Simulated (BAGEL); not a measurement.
# singlet CH4FO2Si+: levels of theory compared

Wanted: a comparison of 5 runs (HF/6-31G*, B3LYP/6-31G*, B3LYP/def2-SVP, PBE0/def2-SVP, RI-MP2/def2-SVP) of singlet CH4FO2Si+. 

Program for the calculation: BAGEL 1.2.2.

### Step 1. The molecule

CH4FO2Si+ has 9 atoms, charge +1, and is taken as a singlet. As SMILES of the parent species, `CO[Si](O)F`. Geometry: relaxed at PBE0-D4/def2-TZVP. This is one conformer, not always the lowest. That shape belongs to the parent species and isn't relaxed for this state.

Bond lengths: C1–O2 1.414 Å, O2–Si3 1.632 Å, Si3–O4 1.632 Å, Si3–F5 1.596 Å, C1–H6 1.090 Å, C1–H7 1.094 Å, C1–H8 1.094 Å, O4–H9 0.959 Å. Some angles: C1–O2–Si3 125.8°, O2–Si3–O4 108.4°, O2–Si3–F5 110.6°, O4–Si3–F5 105.7°, O2–C1–H6 107.8°, O2–C1–H7 111.5°, O2–C1–H8 111.0°, Si3–O4–H9 117.0°, H6–C1–H7 108.7°, H6–C1–H8 108.9°.

### Step 2. The energy at HF/6-31G(d) (density fitting with qzvpp-jkfit, spherical functions) (run 1)

Input file job.json:

```json
{ "bagel": [

{
  "title": "molecule",
  "basis": "6-31gs.json",
  "df_basis": "qzvpp-jkfit",
  "angstrom": "true",
  "geometry": [
    { "atom": "C", "xyz": [      -1.470900,      -0.166400,       0.285600 ] },
    { "atom": "O", "xyz": [      -0.176400,      -0.422300,      -0.222400 ] },
    { "atom": "Si", "xyz": [       1.195900,       0.328500,       0.241800 ] },
    { "atom": "O", "xyz": [       2.418000,      -0.205200,      -0.698200 ] },
    { "atom": "F", "xyz": [       1.096200,       1.897800,      -0.031000 ] },
    { "atom": "H", "xyz": [      -2.157500,      -0.876500,      -0.176200 ] },
    { "atom": "H", "xyz": [      -1.508700,      -0.297900,       1.371300 ] },
    { "atom": "H", "xyz": [      -1.794400,       0.848900,       0.039900 ] },
    { "atom": "H", "xyz": [       2.486300,      -1.153200,      -0.827900 ] }
  ]
},

{ "title": "hf", "charge": 1 },

{ "title": "print", "file": "orbitals.molden", "orbitals": "true" }

]}
```

The basis set 6-31G* is read from a file made from the Basis Set Exchange's data (not shown).

Command:

```console
$ BAGEL_NUM_THREADS=1 BAGEL job.json > job.out
```

The log of the run:

```text
* using 1 threads per process

  ===============================================================
  ===============================================================

  *** Geometry ***

  { "atom" : "C", "xyz" : [     -2.779598,     -0.314450,      0.539706 ] },
  { "atom" : "O", "xyz" : [     -0.333348,     -0.798031,     -0.420275 ] },
  { "atom" : "Si", "xyz" : [      2.259923,      0.620775,      0.456936 ] },
[... 5 lines of this table left out ...]
  { "atom" : "H", "xyz" : [      4.698426,     -2.179232,     -1.564504 ] },

  Number of auxiliary basis functions:      506

  Since a DF basis is specified, we compute 2- and 3-index integrals:
    o Being stored without compression. Storage requirement is 0.027 GB

  Number of basis functions:       82
  Number of electrons      :       49

    * METHOD: MOLECULE                             0.28

  *** RHF ***

  === Nuclear Repulsion ===
   246.9269011390

      * DIIS with orbital gradients will be used.

  === RHF iteration (6-31gs.json) ===
      0       -577.72378381          0.02565494           0.07
      1       -577.91270809          0.01795426           0.07
      2       -578.05120818          0.00142519           0.07
[... 15 lines of this table left out ...]
     18       -578.05284832          0.00000001           0.07
    * SCF iteration converged.

    * Permanent dipole moment:
           (   -0.030618,     1.093451,    -1.569481) a.u.

    * METHOD: HF                                   1.56

    * METHOD: PRINT                                0.02

  ===============================================================
```

Run time: 2 s. Hardware: 1 thread of Arm Neoverse V1, shared host; peak memory 0.12 GiB.

### Step 3. The energy at B3LYP/6-31G(d) (density fitting with qzvpp-jkfit, spherical functions) (run 2)

Changes to job.json since step 2:

```diff
@@ -6,3 +6,3 @@
   "df_basis": "qzvpp-jkfit",
-  "angstrom": "true",
+  "angstrom": true,
   "geometry": [
@@ -20,5 +20,5 @@
 
-{ "title": "hf", "charge": 1 },
+{ "title": "ks", "xc_func": "b3lyp", "charge": 1 },
 
-{ "title": "print", "file": "orbitals.molden", "orbitals": "true" }
+{ "title": "print", "file": "orbitals.molden", "orbitals": true }
```

The basis set 6-31G* is read from a file made from the Basis Set Exchange's data (not shown).

Command:

```console
$ BAGEL_NUM_THREADS=1 BAGEL job.json > job.out
```

The log of the run:

```text
* using 1 threads per process

  ===============================================================
  ===============================================================

  *** Geometry ***

  { "atom" : "C", "xyz" : [     -2.779598,     -0.314450,      0.539706 ] },
  { "atom" : "O", "xyz" : [     -0.333348,     -0.798031,     -0.420275 ] },
  { "atom" : "Si", "xyz" : [      2.259923,      0.620775,      0.456936 ] },
[... 5 lines of this table left out ...]
  { "atom" : "H", "xyz" : [      4.698426,     -2.179232,     -1.564504 ] },

  Number of auxiliary basis functions:      506

  Since a DF basis is specified, we compute 2- and 3-index integrals:
    o Being stored without compression. Storage requirement is 0.027 GB

  Number of basis functions:       82
  Number of electrons      :       49

    * METHOD: MOLECULE                             0.28

  *** Kohn-Sham DFT ***

    * Removing 16764 points whose weight is below 1.00e-10
    * Grid points: 117390

  === Nuclear Repulsion ===
   246.9269011390

       - DIIS with orbital gradients will be used.

  === KS iteration (b3lyp / 6-31gs.json) ===
      0       -542.11705790          0.13219891           0.41
      1       -463.64459880          0.19800856           0.39
      2       -478.83404125          0.18571443           0.39
[... 19 lines of this table left out ...]
     22       -580.05538474          0.00000000           0.39
    * SCF iteration converged.

    * Permanent dipole moment:
           (    0.101240,     1.045691,    -1.137716) a.u.

    * METHOD: KS                                   9.78

    * METHOD: PRINT                                0.02

  ===============================================================
```

Run time: 10 s. Hardware: 1 thread of Arm Neoverse V1, shared host; peak memory 0.47 GiB.

Runs 3 to 4 aren't shown in full; the table further down has their settings and results.

### Step 4. A single-point energy at RI-MP2/def2-SVP (density fitting with qzvpp-jkfit) (run 5)

Input file calc.json:

```json
{ "bagel": [

{
  "title": "molecule",
  "basis": "svp",
  "df_basis": "qzvpp-jkfit",
  "angstrom": true,
  "geometry": [
    { "atom": "C", "xyz": [   -1.470900,   -0.166400,    0.285600 ] },
    { "atom": "O", "xyz": [   -0.176400,   -0.422300,   -0.222400 ] },
    { "atom": "Si", "xyz": [    1.195900,    0.328500,    0.241800 ] },
    { "atom": "O", "xyz": [    2.418000,   -0.205200,   -0.698200 ] },
    { "atom": "F", "xyz": [    1.096200,    1.897800,   -0.031000 ] },
    { "atom": "H", "xyz": [   -2.157500,   -0.876500,   -0.176200 ] },
    { "atom": "H", "xyz": [   -1.508700,   -0.297900,    1.371300 ] },
    { "atom": "H", "xyz": [   -1.794400,    0.848900,    0.039900 ] },
    { "atom": "H", "xyz": [    2.486300,   -1.153200,   -0.827900 ] }
  ]
},
{
  "title": "hf",
  "charge": 1
},
{
  "title": "mp2",
  "charge": 1,
  "ncore": 9
}

]}
```

Command:

```console
$ BAGEL_NUM_THREADS=1 BAGEL calc.json > calc.out
```

The log of the run:

```text
* using 1 threads per process

  ===============================================================
  ===============================================================

  *** Geometry ***

  { "atom" : "C", "xyz" : [     -2.779598,     -0.314450,      0.539706 ] },
  { "atom" : "O", "xyz" : [     -0.333348,     -0.798031,     -0.420275 ] },
  { "atom" : "Si", "xyz" : [      2.259923,      0.620775,      0.456936 ] },
[... 5 lines of this table left out ...]
  { "atom" : "H", "xyz" : [      4.698426,     -2.179232,     -1.564504 ] },

[... 23 lines left out ...]
    * SCF iteration converged.
[... 1 line left out ...]
    * Permanent dipole moment:
[... 2 lines left out ...]
    * METHOD: HF                                   1.79

  *** RHF ***

  === Nuclear Repulsion ===
   246.9269011390

      * DIIS with orbital gradients will be used.

  === RHF iteration (svp) ===
      0       -577.74998771          0.00000000           0.08
    * SCF iteration converged.

    * Permanent dipole moment:
           (   -0.040287,     1.110261,    -1.621346) a.u.

  === DF-MP2 calculation ===

    * freezing 9 orbitals
    * 3-index integral transformation done
    * assembly done

      MP2 correlation energy:   -0.7868430409      0.06

      MP2 total energy:       -578.5368307520

    * METHOD: MP2                                  0.24

  ===============================================================
```

It took 2.5 s on 1 thread of Arm Neoverse V1, shared host; peak memory 0.14 GiB.

### Step 5. The series

```
run                                                                 level  frozen core orbitals  energy (Eh)  HOMO energy (eV)  LUMO energy (eV)  HOMO–LUMO gap (eV)  wall time
  1     HF/6-31G* (density fitting with qzvpp-jkfit, spherical functions)                     –  -578.052848            -18.77             -7.59               11.18        2 s
  2  B3LYP/6-31G* (density fitting with qzvpp-jkfit, spherical functions)                     –  -580.055385            -14.61            -10.94                3.68       10 s
  3                     B3LYP/def2-SVP (density fitting with qzvpp-jkfit)                     –  -579.764917            -14.68            -11.01                3.67       12 s
  4                      PBE0/def2-SVP (density fitting with qzvpp-jkfit)                     –  -579.320345            -14.94            -10.80                4.14       12 s
  5                    RI-MP2/def2-SVP (density fitting with qzvpp-jkfit)                     9  -578.536831                 –                 –                   –      2.5 s
```

### Step 6. Summary of results

| quantity | value |
| --- | --- |
| run 5: total energy | -578.53683 Eh |
| run 5: correlation energy (9 core orbitals frozen) | -786.8 mEh |

What this shows: Over runs 1, 2, 3, 4 the HOMO–LUMO gap runs from 3.67 eV (B3LYP/def2-SVP) to 11.18 eV (HF/6-31G*). The two ends differ in method and basis. Totals of different functionals can't be ranked against each other. All runs together took 39 s, the longest 12 s.
